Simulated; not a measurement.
# Monolayer of ZnO, 2 atoms, biaxial strain -4.0 %

Aim: the perfect cell at several levels of theory (PBEsol, HSE06 and r²SCAN), as the reference that defects and stacks are counted from.

Program: an electronic-structure code, PAW, plane waves. These are calculated values, not measurements.

**1. The starting cell**

2 atoms (1 Zn, 1 O); a = 3.106 Å, b = 3.106 Å, c = 15.000 Å, α = 90.00°, β = 90.00°, γ = 120.00°.

Plan of the steps: (2) PBEsol relaxation at a 9×9×1 mesh, on 1 × NVIDIA H100 80GB HBM3 with 2 threads of AMD EPYC 7R13; (3) HSE06 single point at a 6×6×1 mesh, on 1 × NVIDIA H100 80GB HBM3 with 2 threads of AMD EPYC 7R13; (4) r²SCAN single point at a 6×6×1 mesh, on 1 × NVIDIA H100 80GB HBM3 with 2 threads of AMD EPYC 7R13.

As a file:

```
Zn O
1.0
     3.10625    0.00000    0.00000
    -1.55313    2.69009    0.00000
     0.00000    0.00000   15.00000
Zn O
1 1
Cartesian
  0.0000 1.7934 7.5000
  1.5531 0.8967 7.5000
```

**2. Relaxation of the positions (PBEsol)**

The input, in.yaml:

```yaml
crystal:
  lattice:
    - [3.106252, 0.000000, 0.000000]
    - [-1.553126, 2.690093, 0.000000]
    - [0.000000, 0.000000, 15.000000]
  atoms:
    - { symbol: Zn, position: [0.333333, 0.666667, 0.500000] }
    - { symbol: O, position: [0.666667, 0.333333, 0.500000] }
kpoints:
  mp_grid: { grid: [9, 9, 1] }
hamiltonian:
  xc: pbesol
scf:
  occupations: { method: fermi_dirac, width: 0.01 }
relax:
  f_tol: 0.03
  max_steps: 80
  escape_saddle: false
  adjacent_minimum: "off"
output:
  forces: true
  eigenvalues: true
  populations: true
```

On the command line:

```sh
> dft run in.yaml --threads 2 --pin off --max-ram 20900MiB --runs-dir r --events-out ev --progress --plain --backend cuda --devices 0, --max-vram 18GiB
```

The runs that follow: HSE06 on the final geometry; r²SCAN single point.

What does the calculation give? Wanted: for each run, top filled to lowest empty; top filled below vacuum; energy.

As calculated:

```
 level         time  top filled to lowest empty (eV)  top filled below vacuum (eV)  energy (eV/atom)
 HSE06  6.2 s (GPU)                             3.24                          5.48        -1942.9967
r²SCAN  2.5 s (GPU)                             1.96                          4.62        -1947.0373
```

**Reading.** At the same k points, r²SCAN gives a spacing 1.29 eV smaller than the 3.24 eV of HSE06. The price of HSE06 is about 2.5 times the time of r²SCAN here.
